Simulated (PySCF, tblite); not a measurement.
# C₄H₆AlBr₂F: geometry, infrared bands and NMR shifts

Wanted: the infrared bands and NMR shifts of C₄H₆AlBr₂F (`F/C(Br)=C(/Br)C[CH2][AlH2]`), by calculation.

Computed with tblite 0.8.0 and PySCF 2.14.0, with density-fitted response routines of our own, on a single molecule in the gas phase. Atoms are numbered from 0 throughout.

## 1. The starting structure

14 atoms, charge 0, multiplicity 1; geometry from: force field or distance geometry start.

Bonds of the start (Å): F0–C1 1.32, C1–Br2 1.94, C1–C3 1.32, C3–Br4 1.95, C3–C5 1.45, C5–C6 1.47, C6–Al7 1.99, C5–H8 1.13, C5–H9 1.14, C6–H10 1.14, C6–H11 1.10, Al7–H12 1.62, Al7–H13 1.61.

## 2. Relaxing the molecule with GFN2-xTB

Job settings and geometry (Å):

```
{"job": {"kind": "relax", "xc": "GFN2-xTB", "basis": "xTB"}, "charge": 0, "multiplicity": 1}
F      0.911500     0.817400    -1.574100
C      1.639200     0.675000    -0.486600
Br     3.302600     1.662200    -0.389500
C      1.295100    -0.108600     0.518800
Br     2.554000    -0.158900     2.012300
C      0.097100    -0.920700     0.657800
C     -0.984400    -0.842800    -0.340300
Al    -1.849900     0.938500    -0.485900
H      0.319100    -2.013000     0.860000
H     -0.394500    -0.594700     1.638100
H     -1.798600    -1.528400     0.065000
H     -0.762500    -1.301600    -1.317000
H     -2.034500     1.942400     0.772500
H     -2.294800     1.432900    -1.953200
```

Started as:

```bash
OMP_NUM_THREADS=1 python probes_run.py task.json out
```

The driver reads the jobs from task.json and runs them one after another.

Output:

```text
step      E/eV     max force
  0    -694.67510    3.210
  1    -694.90697    0.877
  2    -694.96983    0.616
  3    -695.01935    0.572
  4    -695.05799    0.552
  5    -695.08365    0.519
  6    -695.10410    0.415
  7    -695.11997    0.430
  8    -695.13476    0.367
  9    -695.14757    0.387
 10    -695.16164    0.320
 11    -695.17658    0.326
 12    -695.19371    0.433
 13    -695.21608    0.451
 14    -695.24353    0.559
 15    -695.27105    0.522
 16    -695.29508    0.388
 17    -695.31540    0.362
 18    -695.33594    0.451
 19    -695.35918    0.463
 20    -695.38155    0.412
 21    -695.40143    0.396
 22    -695.41732    0.305
 23    -695.43099    0.377
 24    -695.44364    0.330
 25    -695.45399    0.276
 26    -695.46442    0.219
 27    -695.47001    0.203
 28    -695.47702    0.201
 29    -695.48051    0.188
 30    -695.48378    0.139
 31    -695.48692    0.128
 32    -695.48997    0.130
 33    -695.49228    0.140
 34    -695.49438    0.128
 35    -695.49671    0.149
 36    -695.49939    0.137
 37    -695.50190    0.117
 38    -695.50386    0.095
 39    -695.50547    0.105
 40    -695.50691    0.115
 41    -695.50805    0.078
 42    -695.50884    0.065
 43    -695.50943    0.058
 44    -695.50995    0.054
 45    -695.51038    0.054
 46    -695.51067    0.056
 47    -695.51087    0.043
 48    -695.51102    0.037
 49    -695.51115    0.030
 50    -695.51126    0.033
 51    -695.51135    0.028
 52    -695.51140    0.021
 53    -695.51145    0.019
 54    -695.51150    0.021
 55    -695.51157    0.031
 56    -695.51167    0.037
 57    -695.51179    0.035
 58    -695.51191    0.029
 59    -695.51203    0.032
 60    -695.51218    0.047
 61    -695.51241    0.051
 62    -695.51268    0.047
 63    -695.51294    0.046
 64    -695.51318    0.044
 65    -695.51341    0.041
 66    -695.51367    0.046
 67    -695.51390    0.038
 68    -695.51407    0.033
 69    -695.51423    0.037
 70    -695.51443    0.057
 71    -695.51467    0.058
 72    -695.51488    0.042
 73    -695.51504    0.046
 74    -695.51522    0.043
 75    -695.51553    0.073
 76    -695.51603    0.104
 77    -695.51659    0.101
 78    -695.51711    0.065
 79    -695.51757    0.052
 80    -695.51774    0.103
 81    -695.51829    0.094
 82    -695.51879    0.056
 83    -695.51970    0.042
 84    -695.52001    0.051
 85    -695.52035    0.042
 86    -695.52085    0.045
 87    -695.52127    0.043
 88    -695.52157    0.044
 89    -695.52173    0.066
 90    -695.52211    0.047
 91    -695.52239    0.031
 92    -695.52262    0.027
 93    -695.52268    0.020
 94    -695.52275    0.017
 95    -695.52283    0.020
 96    -695.52296    0.028
 97    -695.52311    0.032
 98    -695.52325    0.029
 99    -695.52339    0.024
100    -695.52349    0.026
101    -695.52357    0.027
102    -695.52370    0.035
103    -695.52393    0.038
104    -695.52458    0.045
105    -695.52503    0.054
106    -695.52547    0.047
107    -695.52583    0.078
108    -695.52616    0.068
109    -695.52703    0.061
110    -695.52878    0.099
111    -695.53222    0.130
112    -695.53365    0.209
113    -695.53511    0.100
114    -695.53618    0.077
115    -695.53719    0.089
116    -695.53780    0.066
117    -695.53853    0.056
118    -695.53924    0.069
119    -695.53970    0.048
120    -695.53995    0.029
121    -695.54007    0.024
122    -695.54015    0.017
123    -695.54020    0.010
124    -695.54022    0.012
125    -695.54023    0.011
126    -695.54025    0.009
```

The steps of the relaxation: (not every step is listed)

| step | energy from step 0 (eV) | largest force (eV/Å) |
| --- | --- | --- |
| 0 | 0.0000 | 3.2104 |
| 1 | -0.2319 | 0.8767 |
| 2 | -0.2947 | 0.6157 |
| 3 | -0.3442 | 0.5716 |
| 4 | -0.3829 | 0.5516 |
| 5 | -0.4085 | 0.5187 |
| 6 | -0.4290 | 0.4153 |
| 7 | -0.4449 | 0.4296 |
| 8 | -0.4597 | 0.3672 |
| 19 | -0.6841 | 0.4626 |
| 30 | -0.8087 | 0.1393 |
| 41 | -0.8329 | 0.0776 |
| 52 | -0.8363 | 0.0212 |
| 63 | -0.8378 | 0.0459 |
| 74 | -0.8401 | 0.0432 |
| 85 | -0.8452 | 0.0420 |
| 96 | -0.8479 | 0.0282 |
| 107 | -0.8507 | 0.0777 |
| 118 | -0.8641 | 0.0689 |
| 121 | -0.8650 | 0.0239 |
| 122 | -0.8650 | 0.0173 |
| 123 | -0.8651 | 0.0098 |
| 124 | -0.8651 | 0.0121 |
| 125 | -0.8651 | 0.0114 |
| 126 | -0.8651 | 0.0094 |

Distances of close pairs at the start and the end, largest changes first:

| bond | before (Å) | after (Å) | change (Å) |
| --- | --- | --- | --- |
| F0–Al7 | 2.971 | 1.961 | -1.009 |
| C5–C6 | 1.474 | 1.550 | +0.076 |
| C3–Br4 | 1.954 | 1.882 | -0.072 |
| C1–Br2 | 1.937 | 1.866 | -0.071 |
| Al7–H12 | 1.620 | 1.553 | -0.067 |
| Al7–H13 | 1.611 | 1.552 | -0.059 |
| F0–C1 | 1.316 | 1.371 | +0.055 |
| C6–Al7 | 1.986 | 2.035 | +0.050 |

The final coordinates are the input of the step that follows.

## 3. Vibrational analysis with GFN2-xTB

Job settings and geometry (Å):

```
{"job": {"kind": "ir", "xc": "GFN2-xTB", "basis": "xTB"}, "charge": 0, "multiplicity": 1}
F      0.235720     1.625440    -0.357621
C      1.390105     0.941123    -0.074616
Br     2.906072     1.862184    -0.652987
C      1.315778    -0.244885     0.520182
Br     2.931136    -1.140443     0.880152
C      0.025555    -0.892882     0.905402
C     -0.971370    -0.941746    -0.279924
Al    -1.532441     0.931069    -0.846118
H      0.237565    -1.893344     1.292118
H     -0.424315    -0.308050     1.718463
H     -1.826449    -1.536939     0.075020
H     -0.524439    -1.562737    -1.072007
H     -2.289001     1.791043     0.203228
H     -1.474596     1.369693    -2.333459
```

Output:

```text
mode    cm-1     km/mol
  1      19.7      4.17
  2      63.2      1.73
  3      87.9      0.88
  4     103.1      2.28
  5     188.8      1.29
  6     194.2      0.16
  7     238.7      1.88
  8     301.3     12.39
  9     316.2      1.04
 10     357.5      9.41
 11     389.0     29.70
 12     414.1     12.05
 13     432.0     21.14
 14     494.0     22.32
 15     533.5     32.62
 16     550.9     95.74
 17     670.5    421.13
 18     750.3    197.40
 19     772.7    262.30
 20     902.3     21.74
 21     945.7     69.23
 22     974.4     53.20
 23    1059.7      5.62
 24    1114.3      1.70
 25    1162.3      3.15
 26    1245.2      5.91
 27    1299.7      6.23
 28    1449.8      5.45
 29    1462.7      8.90
 30    1641.9      3.06
 31    1749.2    176.17
 32    1761.6    354.33
 33    2861.1     49.13
 34    2887.9     13.84
 35    2897.8      5.33
 36    2957.5     23.57
```

The strongest bands and the atoms that carry them (share of the mass-weighted mode):

| cm⁻¹ | km/mol | atoms |
| --- | --- | --- |
| 551 | 95.7 | H12 23 %, C6 23 %, H11 17 %, Al7 13 % |
| 670 | 421.1 | H12 33 %, H13 30 %, C6 10 % |
| 750 | 197.4 | H12 27 %, H13 24 %, C3 15 % |
| 773 | 262.3 | H13 21 %, C3 21 %, H12 16 %, C1 12 % |
| 946 | 69.2 | C1 33 %, F0 18 %, C3 15 %, C5 10 % |
| 974 | 53.2 | C1 27 %, C6 19 %, C5 17 %, H10 11 % |
| 1749 | 176.2 | H12 84 %, H13 14 % |
| 1762 | 354.3 | H13 82 %, H12 13 % |

## 4. Shielding tensors: PBE0/pcSseg-1

Same as in step 3 but for these lines:

```diff
@@ -1,2 +1,2 @@
-{"job": {"kind": "ir", "xc": "GFN2-xTB", "basis": "xTB"}, "charge": 0, "multiplicity": 1}
+{"job": {"kind": "nmr", "xc": "PBE0", "basis": "pcSseg-1"}, "charge": 0, "multiplicity": 1}
 F      0.235720     1.625440    -0.357621
```

With the program's defaults for keys left out, this is: GIAO PBE0/pcSseg-1 NMR shielding, non-relativistic, gas phase.

Output:

```text
coarse grid: 61872 points
cycle   1  E = -5644.8952251526  dE = -1.378e+00  |g| = 1.103e+00  |ddm| = 3.864e+00
cycle   2  E = -5644.8260263648  dE =  6.920e-02  |g| = 9.254e-01  |ddm| = 1.194e+00
cycle   3  E = -5644.9495907191  dE = -1.236e-01  |g| = 3.730e-01  |ddm| = 1.009e+00
cycle   4  E = -5644.9823446228  dE = -3.275e-02  |g| = 1.032e-01  |ddm| = 3.865e-01
cycle   5  E = -5644.9842036176  dE = -1.859e-03  |g| = 3.127e-02  |ddm| = 1.030e-01
cycle   6  E = -5644.9843959621  dE = -1.923e-04  |g| = 7.505e-03  |ddm| = 3.009e-02
cycle   7  E = -5644.9844045851  dE = -8.623e-06  |g| = 2.864e-03  |ddm| = 8.775e-03
final grid: 126712 points
cycle   8  E = -5644.9844696138  dE =  3.251e-06  |g| = 4.587e-03  |ddm| = 8.564e-03
cycle   9  E = -5644.9844599391  dE =  9.675e-06  |g| = 7.638e-03  |ddm| = 1.361e-02
cycle  10  E = -5644.9844751692  dE = -1.523e-05  |g| = 5.109e-04  |ddm| = 8.642e-03
cycle  11  E = -5644.9844752292  dE = -5.999e-08  |g| = 6.412e-05  |ddm| = 4.790e-04
cycle  12  E = -5644.9844752299  dE = -7.158e-10  |g| = 2.275e-05  |ddm| = 6.682e-05
converged SCF energy = -5644.9844752299

GIAO shielding tensors (ppm)
atom      isotropic    diamagn.    paramagn.     s11        s22        s33       span
  0 F      281.964     474.504    -192.539    255.621    292.010    298.262     42.641
  1 C       29.540     241.185    -211.645    -42.632     26.443    104.809    147.441
  2 Br    1868.563    3119.975   -1251.413   1349.532   1471.315   2784.840   1435.307
  3 C       36.788     254.921    -218.132    -56.964     60.991    106.338    163.302
  4 Br    1888.777    3119.135   -1230.358   1275.017   1655.989   2735.325   1460.308
  5 C      149.130     244.831     -95.701    132.407    145.134    169.848     37.441
  6 C      175.942     248.557     -72.616    156.852    176.288    194.684     37.832
  7 Al     366.460     793.514    -427.054    349.281    367.903    382.196     32.916
  8 H       28.642      29.211      -0.569     21.462     31.034     33.431     11.969
  9 H       28.456      29.056      -0.600     24.783     27.053     33.533      8.750
 10 H       31.218      29.350       1.867     26.097     28.139     39.418     13.320
 11 H       30.682      29.877       0.805     26.406     29.651     35.988      9.583
 12 H       27.209      28.835      -1.626     23.906     25.318     32.402      8.496
 13 H       27.111      28.492      -1.382     23.517     25.621     32.194      8.677
```

It took 3.1 min on 1 thread of Intel Xeon at 2.50GHz, shared host; peak memory 0.99 GiB.

The references, computed at this level on geometries of the same kind, shield at (ppm): 1H TMS 31.72, 13C TMS 186.9, 19F CFCl3 170.9, 27Al AlH4- 490.0, 79Br HBr 2622. Their shielding less the atom's gives the shift. The references are single molecules in the gas phase, so shifts against H2O, NH3, PH3, H3PO4 or CFCl3 are not on the usual liquid scales and can be off by tens of ppm. Shifts against hydride references such as AlH4− lie on their own scale. Atoms listed in one row are averaged.

| atoms | environment | σ (ppm) | δ (ppm) |
| --- | --- | --- | --- |
| C1 | fully substituted alkene carbon | 29.5 | 157.4 |
| C3 | fully substituted alkene carbon | 36.8 | 150.1 |
| C5 | allylic sp3 CH2 | 149.1 | 37.8 |
| C6 | sp3 CH2 bonded to Al | 175.9 | 11.0 |
| H12, H13 |  | 27.16 | 4.56 |
| H8, H9 | hydrogen on an allylic sp3 CH2 | 28.55 | 3.17 |
| H10, H11 | hydrogen on an sp3 CH2 bonded to Al | 30.95 | 0.77 |
| F0 |  | 282.0 | -111.0 |
| Br2 | bromine bonded to C | 1869 | 753 |
| Br4 | bromine bonded to C | 1889 | 733 |
| Al7 |  | 366.5 | 123.5 |

The run also stored atomic charges by several schemes (e):

| atoms | Mulliken | IAO | Hirshfeld | ESP fit |
| --- | --- | --- | --- | --- |
| F0 | -0.32 | -0.19 | 0.04 | -0.02 |
| C1 | 0.37 | 0.12 | 0.06 | -0.03 |
| Br2 | 0.00 | 0.12 | 0.04 | 0.07 |
| C3 | -0.23 | -0.08 | -0.01 | -0.16 |
| Br4 | -0.02 | 0.07 | 0.03 | 0.02 |
| C5 | -0.10 | -0.25 | -0.08 | 0.23 |
| C6 | -0.60 | -0.61 | -0.23 | -0.45 |
| Al7 | 0.83 | 0.70 | 0.38 | 0.75 |

Mayer bond orders: F0–C1 0.72, C1–Br2 1.12, C1–C3 1.60, C3–Br4 1.12, C3–C5 0.99, C5–C6 1.01, C6–Al7 0.77.

The fields below are evaluated on a grid from the run's orbitals.

Frontier orbitals at PBE0/pcSseg-1, with the share of their density that lies nearest to each atom:

| orbital | energy (eV) | lies on |
| --- | --- | --- |
| HOMO | -7.53 | C6 20 %; Br2, Br4 about 12 % each; C1, C3 about 11 % each |
| LUMO | -1.13 | Br4 29 %; Br2 21 %; C1, C3 about 19 % each |

ELF in a plane through or near 6 of the atoms.

Ten even steps from '0' (0.00) to '9' (1.00):
```
0000000000000000000000000000
0000000000000000000000000000
0000000000000000000000000000
0000000000000000000000000000
0000000001896000364000000000
0000011004999201899500000000
0001466402999513999600000000
0003788720583576786200000000
0015753553672686675310000000
0026733276167336873110000000
0036886664353001137202100000
0015675204743355067402100000
0000000125355768500132100000
0000037855863788402442000000
0000378543440144100220000000
0000268532671000000000000000
0000025778885000000000000000
0000001356653000000000000000
0000000012210000000000000000
0000000000000000000000000000
```
The map spans 11.7 Å across and 10.8 Å up, centred on the molecule. Atoms in the plane (x, y in Å): F0 (0.2, -1.6), C1 (-1.1, -1.3), C3 (-1.4, 0.0), C5 (-0.5, 1.1), Al7 (1.9, -0.6), H8 (-1.0, 2.1).

log10 of the density (e/Å³) in the same plane.

Ten even steps from '0' (-4.0) to '9' (1.4):
```
0000000000000000000000000000
0000000000000000000000000000
0000000000000000000000000000
0000000001222111111100000000
0000111223444333343210000000
0001233334565544554321000000
0123445445677666665431000000
0234566655677777765432100000
1245677766778777766543210000
1345789777877666666544321000
1245677767876555679754421000
0234556556787676689755431000
0023445566797898656655421000
0012345677776787655554321000
0012456799765555444433210000
0002356798765444322322110000
0001345677654321111111000000
0000234455543210000000000000
0000012333332100000000000000
0000000111110000000000000000
```
The map spans 11.7 Å across and 10.8 Å up, centred on the molecule. Atoms in the plane (x, y in Å): F0 (0.2, -1.6), C1 (-1.1, -1.3), C3 (-1.4, 0.0), C5 (-0.5, 1.1), Al7 (1.9, -0.6), H8 (-1.0, 2.1).

On the surface of density 0.002 e/bohr³ the electrostatic potential runs from -0.83 to 1.74 V.

## 5. What came out

```
                                                              quantity                         value
                             strongest single infrared mode (GFN2-xTB)          670 cm⁻¹, 421 km/mol
                                          zero-point energy (GFN2-xTB)                 50.4 kcal/mol
                                13C shifts against TMS (PBE0/pcSseg-1)  157.4, 150.1, 37.8, 11.0 ppm
1H shifts against TMS (PBE0/pcSseg-1, means over atoms taken as alike)          4.56, 3.17, 0.77 ppm
                              19F shifts against CFCl3 (PBE0/pcSseg-1)                    -111.0 ppm
                               79Br shifts against HBr (PBE0/pcSseg-1)                  753, 733 ppm
                             27Al shifts against AlH4- (PBE0/pcSseg-1)                     123.5 ppm
                                 surface potential, least and greatest            -0.83 V and 1.74 V
```

In words: Over 126 steps the energy fell by 0.865 eV; of the close pairs, F0–Al7 changed most, 2.971 to 1.961 Å. All 36 modes are real, so the xTB geometry is a minimum. The strongest single mode, at 670 cm⁻¹, is carried by H12, H13, C6. Unscaled tight-binding wavenumbers are off by several per cent, some by more. Its intensities can rank the bands wrongly. C1, C3 stand next to heavy halogen, whose spin-orbit shielding this run leaves out, so the computed shift lies too far downfield, most of all for carbon beside Br or I. By nearest atom (PBE0/pcSseg-1), the HOMO sits on C6 20 %; Br2, Br4 about 12 % each and the LUMO on Br4 29 %; Br2 21 %. Spin-orbit coupling is left out, which matters for shieldings and couplings at and beside the heavy atoms.
